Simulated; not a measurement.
**CuI: how the settings move a single-point run**

How sensitive is a single-point run of CuI to its settings? A reference run comes first, then five runs with altered input. The cell is built on a prototype (rocksalt) and needn't be the phase found in nature.

Computed with an electronic-structure code (reference: DFT, PBE, plane waves, PAW, unless a step's input says otherwise).

6 further runs of the same task are left out: 1 for a known fault of the program, 5 that didn't finish.

## Step 1: Starting point

It takes space group Fm-3m (No. 225, cubic). Conventional cell: a = 5.712 Å, b = 5.712 Å, c = 5.712 Å, α = 90.00°, β = 90.00°, γ = 90.00°. Cu (site symmetry m-3m) is surrounded by 6 I at 2.86 Å. Around I (site symmetry m-3m) lie 6 Cu at 2.86 Å.

Structure file:

```
Cu I
1.0
     0.00000    2.85611    2.85611
     2.85611    0.00000    2.85611
     2.85611    2.85611    0.00000
Cu I
1 1
Direct
  0.00000 0.00000 0.00000
  0.50000 0.50000 0.50000
```

## Step 2: Baseline

Input file input.yaml:

```yaml
crystal:
  lattice:
    - [0.0, 2.8561103477, 2.8561103477]
    - [2.8561103477, 0.0, 2.8561103477]
    - [2.8561103477, 2.8561103477, 0.0]
  atoms:
    - { symbol: Cu, position: [0.0, 0.0, 0.0] }
    - { symbol: I, position: [0.5, 0.5, 0.5] }
kpoints:
  mp_grid: { grid: [6, 6, 6] }
hamiltonian:
  xc: pbe
scf:
  occupations: { method: fermi_dirac, width: 0.02 }
  n_extra_bands: 4
output:
  forces: true
  stress: true
  eigenvalues: true
```

Launch:

```console
$ dft run input.yaml --threads 4 --pin off --max-ram 3686MiB --backend cpu --events-out ev --progress --plain --runs-dir out
```

What it wrote, shortened:

```text
Warning: RAYON_NUM_THREADS=4 ignored (pool sized by the plan → 4); use --threads N
scf.n_extra_bands = 4 over 18 filled bands (N_el = 36.0): the run solves 22 bands
[...]
Pseudopotentials: kind: paw
Pseudopotential: Cu, paw, valence charge 19, recommended cutoff 420 eV (normal), Cu.paw
Pseudopotential: I, paw, valence charge 17, recommended cutoff 420 eV (normal), I.paw
Functional definition: PBE
[...]
Crystal: 2 atoms, lattice volume = 46.597 Å³
Basis set: ecut = 420 eV, 941 PW (Γ), exchange–correlation on 54×54×54 points (8 copies of the dense FFT grid, shifted against one another)
Bands: 22, of which v1, the nominal top of the filled ones, is band 18 counted from 1 (17 counted from 0)
Symmetry: 48 space group operations
Space group: Fm-3m (ITA 225), of the structure as read, at distance tolerance 3.6e-5 Å
k-points: 16 of 216
[...]
SCF iter   1: F=—  HF=-14137.897545 eV  |F-HF|=—  |Δ(HF+E_count)|=         —  Δρ=1.10e-3  dr2=7.42e-4  ethr=1.77e-3  ⟨swp⟩=6.1  Hψ=1673  notcnv=0
[...]
SCF iter   6: F=-14137.896818 eV  HF=-14137.896818 eV  |F-HF|=6.32e-9  |Δ(HF+E_count)|=   3.03e-7  Δρ=4.01e-6  dr2=3.55e-9  ethr=2.78e-10  ⟨swp⟩=6.8  Hψ=1503  notcnv=0
[...]
SCF converged after 6 iterations
Free energy (F): -14137.896818 eV
[...]
E sigma→0 (E₀):  -14137.896292 eV
Entropy (-TS):   -0.001051 eV (-0.526 meV/atom)
Fermi energy:    10.754042 eV
[...]
--- Forces (eV/Å), atoms counted from 1 ---
  atom   1  Cu    -0.00000000     0.00000000    -0.00000000
  atom   2  I      0.00000000    -0.00000000     0.00000000
[...]
--- Stress (GPa, compression-positive) ---
        0.658492      -0.000000       0.000000
       -0.000000       0.658492       0.000000
        0.000000       0.000000       0.658492
  P = ⅓ Tr σ = 0.6585 GPa (6.585 kbar)
--- Band table (eV; the first three rows and the last of 16) ---
  k-point 0: bands = ["-100.7379", "-58.1572", "-58.1572", "-58.1572", "-34.9454", "-34.9454", "-34.9454", "-34.9452", "-34.9452", "-3.5876", "8.7594", "8.7594", "8.7793", "8.7793", "8.7793", "8.9262", "8.9262", "8.9262", "11.6450", "18.1516", "18.1516", "18.1516"]
[...]
```

Wall time 0.39 s (4 threads of an Arm CPU, shared host); peak memory 0.32 GiB.

## Step 3: Changing settings: ecutwfc 300

input.yaml: that of step 2 with these lines changed.

```diff
@@ -19 +19,3 @@
   eigenvalues: true
+basis:
+  ecutwfc: 300
```

Launch:

```console
$ dft run input.yaml --threads 4 --pin off --max-ram 3686MiB --backend cpu --events-out ev --progress --plain --runs-dir out
```

What it wrote, shortened:

```text
Warning: basis.ecutwfc = 300 eV is below the records' recommended 420 eV, and the density's cutoff is lower with it unless basis.ecutrho_ratio is high enough to keep the records' density cutoff: compare with a run at a higher cutoff
Warning: RAYON_NUM_THREADS=4 ignored (pool sized by the plan → 4); use --threads N
scf.n_extra_bands = 4 over 18 filled bands (N_el = 36.0): the run solves 22 bands
[...]
[... 4 set-up lines as earlier in the session ...]
[...]
Crystal: 2 atoms, lattice volume = 46.597 Å³
Basis set: ecut = 300 eV, 537 PW (Γ), exchange–correlation on 48×48×48 points (8 copies of the dense FFT grid, shifted against one another)
Bands: 22, of which v1, the nominal top of the filled ones, is band 18 counted from 1 (17 counted from 0)
[... 2 set-up lines as earlier in the session ...]
k-points: 16 of 216
[...]
SCF iter   1: F=—  HF=-14137.619184 eV  |F-HF|=—  |Δ(HF+E_count)|=         —  Δρ=2.92e-3  dr2=1.55e-3  ethr=1.77e-3  ⟨swp⟩=5.4  Hψ=1605  notcnv=0
[...]
SCF iter   7: F=-14137.606283 eV  HF=-14137.606283 eV  |F-HF|=5.71e-10  |Δ(HF+E_count)|=   1.51e-7  Δρ=2.61e-6  dr2=1.96e-9  ethr=2.78e-10  ⟨swp⟩=4.0  Hψ=1666  notcnv=0
[...]
SCF converged after 7 iterations
Free energy (F): -14137.606283 eV
[...]
E sigma→0 (E₀):  -14137.605748 eV
Entropy (-TS):   -0.001069 eV (-0.535 meV/atom)
Fermi energy:    10.696225 eV
[...]
--- Forces (eV/Å), atoms counted from 1 ---
  atom   1  Cu    -0.00000000     0.00000000    -0.00000000
  atom   2  I      0.00000000     0.00000000     0.00000000
[...]
--- Stress (GPa, compression-positive) ---
        0.824314       0.000000       0.000000
       -0.000000       0.824314      -0.000000
        0.000000      -0.000000       0.824314
  P = ⅓ Tr σ = 0.8243 GPa (8.243 kbar)
--- Band table (eV; the first three rows and the last of 16) ---
[... band rows left out ...]
[...]
```

Run time: 0.34 s. Hardware: 4 threads of an Arm CPU, shared host; peak memory 0.29 GiB.

Changing the cutoff moves the energy by +145.3 meV/atom. The lower cutoff gives the higher energy: the smaller basis describes the state less well. The log warns that the cutoff is under what these potentials recommend, so the shift is basis error.

## Step 4: Changing settings: mp_grid.grid [2, 2, 2]

input.yaml: that of step 2 with these lines changed.

```diff
@@ -9,3 +9,3 @@
 kpoints:
-  mp_grid: { grid: [6, 6, 6] }
+  mp_grid: { grid: [2, 2, 2] }
 hamiltonian:
```

Launch:

```console
$ dft run input.yaml --threads 4 --pin off --max-ram 3686MiB --backend cpu --events-out ev --progress --plain --runs-dir out
```

What it wrote, shortened:

```text
Warning: RAYON_NUM_THREADS=4 ignored (pool sized by the plan → 4); use --threads N
scf.n_extra_bands = 4 over 18 filled bands (N_el = 36.0): the run solves 22 bands
[...]
[... 4 set-up lines as earlier in the session ...]
[...]
Crystal: 2 atoms, lattice volume = 46.597 Å³
Basis set: ecut = 420 eV, 941 PW (Γ), exchange–correlation on 54×54×54 points (8 copies of the dense FFT grid, shifted against one another)
Bands: 22, of which v1, the nominal top of the filled ones, is band 18 counted from 1 (17 counted from 0)
[... 2 set-up lines as earlier in the session ...]
k-points: 3 of 8
[...]
SCF iter   1: F=—  HF=-14136.593550 eV  |F-HF|=—  |Δ(HF+E_count)|=         —  Δρ=5.47e-2  dr2=8.43e-1  ethr=1.77e-3  ⟨swp⟩=5.7  Hψ=304  notcnv=0
[...]
SCF iter  11: F=-14136.480635 eV  HF=-14136.480635 eV  |F-HF|=5.89e-9  |Δ(HF+E_count)|=   3.73e-7  Δρ=3.68e-6  dr2=4.59e-9  ethr=2.78e-10  ⟨swp⟩=4.3  Hψ=300  notcnv=0
[...]
SCF converged after 11 iterations
Free energy (F): -14136.480635 eV
[...]
E sigma→0 (E₀):  -14136.467398 eV
Entropy (-TS):   -0.026474 eV (-13.237 meV/atom)
Fermi energy:    10.357830 eV
[...]
--- Forces (eV/Å), atoms counted from 1 ---
  atom   1  Cu     0.00000000    -0.00000000    -0.00000000
  atom   2  I     -0.00000000    -0.00000000     0.00000000
[...]
--- Stress (GPa, compression-positive) ---
        5.183550      -0.000000      -0.000000
       -0.000000       5.183550       0.000000
        0.000000      -0.000000       5.183550
  P = ⅓ Tr σ = 5.1835 GPa (51.835 kbar)
--- Band table (eV) ---
  k-point 0: bands = ["-101.6608", "-59.0409", "-59.0409", "-59.0409", "-34.8736", "-34.8736", "-34.8736", "-34.8661", "-34.8661", "-3.5295", "8.0694", "8.0694", "8.1136", "8.1136", "8.1136", "8.9749", "8.9749", "8.9749", "11.6205", "18.1283", "18.1283", "18.1283"]
[...]
```

Wall time 0.34 s (4 threads of an Arm CPU, shared host); peak memory 0.3 GiB.

Changing the k-point mesh moves the energy by +708.1 meV/atom, and the pressure goes from 0.7 to 5.2 GPa. The energy is not variational in the mesh, so the sign tells nothing.

## Step 5: Variant: dispersion d3bj

input.yaml: that of step 2 with these lines changed.

```diff
@@ -12,2 +12,3 @@
   xc: pbe
+  dispersion: d3bj
 scf:
```

Launch:

```console
$ dft run input.yaml --threads 4 --pin off --max-ram 3686MiB --backend cpu --events-out ev --progress --plain --runs-dir out
```

What it wrote, shortened:

```text
Warning: RAYON_NUM_THREADS=4 ignored (pool sized by the plan → 4); use --threads N
scf.n_extra_bands = 4 over 18 filled bands (N_el = 36.0): the run solves 22 bands
[...]
[... 4 set-up lines as earlier in the session ...]
[...]
Crystal: 2 atoms, lattice volume = 46.597 Å³
Basis set: ecut = 420 eV, 941 PW (Γ), exchange–correlation on 54×54×54 points (8 copies of the dense FFT grid, shifted against one another)
Bands: 22, of which v1, the nominal top of the filled ones, is band 18 counted from 1 (17 counted from 0)
[... 2 set-up lines as earlier in the session ...]
k-points: 16 of 216
[...]
SCF iter   1: F=—  HF=-14138.732397 eV  |F-HF|=—  |Δ(HF+E_count)|=         —  Δρ=1.10e-3  dr2=7.42e-4  ethr=1.77e-3  ⟨swp⟩=6.1  Hψ=1673  notcnv=0
[...]
SCF iter   6: F=-14138.731670 eV  HF=-14138.731670 eV  |F-HF|=6.32e-9  |Δ(HF+E_count)|=   3.03e-7  Δρ=4.01e-6  dr2=3.55e-9  ethr=2.78e-10  ⟨swp⟩=6.8  Hψ=1503  notcnv=0
[...]
SCF converged after 6 iterations
Free energy (F): -14138.731670 eV
[...]
E sigma→0 (E₀):  -14138.731145 eV
Entropy (-TS):   -0.001051 eV (-0.526 meV/atom)
Fermi energy:    10.754042 eV
[...]
--- Forces (eV/Å), atoms counted from 1 ---
  atom   1  Cu    -0.00000000     0.00000000    -0.00000000
  atom   2  I      0.00000000     0.00000000    -0.00000000
[...]
--- Stress (GPa, compression-positive) ---
       -2.264547      -0.000000       0.000000
        0.000000      -2.264547      -0.000000
        0.000000       0.000000      -2.264547
  P = ⅓ Tr σ = -2.2645 GPa (-22.645 kbar)
--- Band table (eV; the first three rows and the last of 16) ---
[... band rows left out ...]
[...]
```

Run time: 0.39 s. Hardware: 4 threads of an Arm CPU, shared host; peak memory 0.32 GiB.

The energy moves by -417.4 meV/atom, nearly all of it the dispersion term itself (-417.4 meV/atom); that offset belongs to the model and is no gain or loss of stability; the pressure goes from 0.7 to -2.3 GPa.

## Step 6: The same system, input altered

input.yaml: that of step 2 with these lines changed.

```diff
@@ -15,2 +15,4 @@
   n_extra_bands: 4
+  convergence: { dr2_threshold: 0.0001 }
+  max_iter: 57
 output:
```

Launch:

```console
$ dft run input.yaml --threads 4 --pin off --max-ram 3686MiB --backend cpu --events-out ev --progress --plain --runs-dir out
```

What it wrote, shortened:

```text
Warning: scf.convergence.dr2_threshold = 1e-4 eV is looser than this run's default, which is 1e-7 eV or tighter. The error in the forces grows as the threshold's square root, so leave the key out unless less accurate forces are enough
Warning: output.stress: scf.convergence.dr2_threshold = 1e-4 eV is looser than the 2e-10 eV advised for a printed stress (1e-10 eV for each atom of the cell: 2). What an SCF threshold leaves in a stress goes as its square root, and in the free energy as the threshold itself, and one [...]
Warning: RAYON_NUM_THREADS=4 ignored (pool sized by the plan → 4); use --threads N
scf.n_extra_bands = 4 over 18 filled bands (N_el = 36.0): the run solves 22 bands
[...]
[... 4 set-up lines as earlier in the session ...]
[...]
Crystal: 2 atoms, lattice volume = 46.597 Å³
Basis set: ecut = 420 eV, 941 PW (Γ), exchange–correlation on 54×54×54 points (8 copies of the dense FFT grid, shifted against one another)
Bands: 22, of which v1, the nominal top of the filled ones, is band 18 counted from 1 (17 counted from 0)
[... 2 set-up lines as earlier in the session ...]
k-points: 16 of 216
[...]
SCF iter   1: F=—  HF=-14137.897545 eV  |F-HF|=—  |Δ(HF+E_count)|=         —  Δρ=1.10e-3  dr2=7.42e-4  ethr=1.77e-3  ⟨swp⟩=6.1  Hψ=1673  notcnv=0
[...]
SCF iter   6: F=-14137.896818 eV  HF=-14137.896818 eV  |F-HF|=6.45e-9  |Δ(HF+E_count)|=   3.04e-7  Δρ=4.06e-6  dr2=3.66e-9  ethr=8.67e-10  ⟨swp⟩=2.0  Hψ=1141  notcnv=0
[...]
SCF converged after 6 iterations
Free energy (F): -14137.896818 eV
[...]
E sigma→0 (E₀):  -14137.896292 eV
Entropy (-TS):   -0.001051 eV (-0.526 meV/atom)
Fermi energy:    10.754043 eV
[...]
--- Forces (eV/Å), atoms counted from 1 ---
  atom   1  Cu    -0.00000000     0.00000000    -0.00000000
  atom   2  I      0.00000000    -0.00000000     0.00000000
[...]
--- Stress (GPa, compression-positive) ---
        0.658575      -0.000000       0.000000
        0.000000       0.658575       0.000000
        0.000000       0.000000       0.658575
  P = ⅓ Tr σ = 0.6586 GPa (6.586 kbar)
--- Band table (eV; the first three rows and the last of 16) ---
[... band rows left out ...]
[...]
```

Wall time 0.41 s (4 threads of an Arm CPU, shared host); peak memory 0.32 GiB.

## Step 7: Can this result be trusted?

This run ends as converged, with warnings (force scf threshold loose, stress scf threshold loose). Its log warns: «scf.convergence.dr2_threshold = 1e-4 eV is looser than this run's default, which is 1e-7 eV or tighter. The error in the forces grows as the threshold's square root ...»

The threshold asked is loose, but the program put off the close and ended at dr2 = 3.7e-9, so little accuracy was lost here.

To undo it: delete scf.convergence.dr2_threshold (the default then holds).

Energy and cycle count are those of the reference, so the change (convergence setting) left the result and the number of cycles as they were.

## Step 8: Changed: xc_grid 3

input.yaml: that of step 2 with these lines changed.

```diff
@@ -19 +19,3 @@
   eigenvalues: true
+basis:
+  xc_grid: 3
```

Launch:

```console
$ dft run input.yaml --threads 4 --pin off --max-ram 3686MiB --backend cpu --events-out ev --progress --plain --runs-dir out
```

What it wrote, shortened:

```text
Warning: RAYON_NUM_THREADS=4 ignored (pool sized by the plan → 4); use --threads N
scf.n_extra_bands = 4 over 18 filled bands (N_el = 36.0): the run solves 22 bands
[...]
[... 4 set-up lines as earlier in the session ...]
[...]
Crystal: 2 atoms, lattice volume = 46.597 Å³
Basis set: ecut = 420 eV, 941 PW (Γ), exchange–correlation on 81×81×81 points (27 copies of the dense FFT grid, shifted against one another)
Bands: 22, of which v1, the nominal top of the filled ones, is band 18 counted from 1 (17 counted from 0)
[... 2 set-up lines as earlier in the session ...]
k-points: 16 of 216
[...]
SCF iter   1: F=—  HF=-14137.897546 eV  |F-HF|=—  |Δ(HF+E_count)|=         —  Δρ=1.10e-3  dr2=7.42e-4  ethr=1.77e-3  ⟨swp⟩=6.1  Hψ=1673  notcnv=0
[...]
SCF iter   6: F=-14137.896819 eV  HF=-14137.896819 eV  |F-HF|=6.27e-9  |Δ(HF+E_count)|=   3.03e-7  Δρ=3.99e-6  dr2=3.49e-9  ethr=2.78e-10  ⟨swp⟩=6.8  Hψ=1505  notcnv=0
[...]
SCF converged after 6 iterations
Free energy (F): -14137.896819 eV
[...]
E sigma→0 (E₀):  -14137.896294 eV
Entropy (-TS):   -0.001051 eV (-0.526 meV/atom)
Fermi energy:    10.754042 eV
[...]
--- Forces (eV/Å), atoms counted from 1 ---
  atom   1  Cu    -0.00000000     0.00000000    -0.00000000
  atom   2  I      0.00000000    -0.00000000     0.00000000
[...]
--- Stress (GPa, compression-positive) ---
        0.658491       0.000000       0.000000
        0.000000       0.658491       0.000000
        0.000000       0.000000       0.658491
  P = ⅓ Tr σ = 0.6585 GPa (6.585 kbar)
--- Band table (eV; the first three rows and the last of 16) ---
[... band rows left out ...]
[...]
```

It took 0.4 s on 4 threads of an Arm CPU, shared host; peak memory 0.33 GiB.

Changing the numerical grids hardly moves the energy: 0.0 meV/atom.

## Step 9: Comparison

```
                      run     ending                                     energy change  pressure (GPa)  gap (eV)  force (eV/Å)  cycles    time
                reference  converged                                                 0             0.7      0.00          0.00       6  0.39 s
           1: ecutwfc 300  converged                                   +145.3 meV/atom             0.8      0.00          0.00       7  0.34 s
2: mp_grid.grid [2, 2, 2]  converged                                   +708.1 meV/atom             5.2      0.00          0.00      11  0.34 s
       3: dispersion d3bj  converged  -417.4 meV/atom (offset of the dispersion model)            -2.3      0.00          0.00       6  0.39 s
  4: dr2_threshold 0.0001  converged                                      0.0 meV/atom             0.7      0.00          0.00       6  0.41 s
             5: xc_grid 3  converged                                      0.0 meV/atom             0.7      0.00          0.00       6   0.4 s
```

Residual by cycle in the longest SCF loop of each run; runs are numbered as in the table. The quantity is the density residual dr2, in eV.

```
cycle  reference    run 1    run 2   run 3   run 4   run 5
    1     7.4e-4  0.00155    0.843  7.4e-4  7.4e-4  7.4e-4
    2     3.2e-4   0.0576      0.6  3.2e-4  3.2e-4  3.2e-4
    3     2.5e-4    0.019     1.32  2.5e-4  2.5e-4  2.5e-4
    4     5.3e-6   3.8e-4     1.05  5.3e-6  5.3e-6  5.3e-6
    5     3.1e-7   4.9e-6    0.324  3.1e-7  3.1e-7  3.1e-7
    6     3.5e-9   9.8e-7   0.0793  3.5e-9  3.7e-9  3.5e-9
    7          -   2.0e-9  0.00289       -       -       -
    8          -        -   1.9e-4       -       -       -
    9          -        -   1.5e-5       -       -       -
   10          -        -   1.6e-6       -       -       -
   11          -        -   4.6e-9       -       -       -
```

Of the converged runs whose energies compare with the reference's, «mp_grid.grid [2, 2, 2]» moves the energy most (+708.1 meV/atom). Run 1 ran under the cutoff that the potentials recommend, as the log warns, so basis error is mixed into its values.
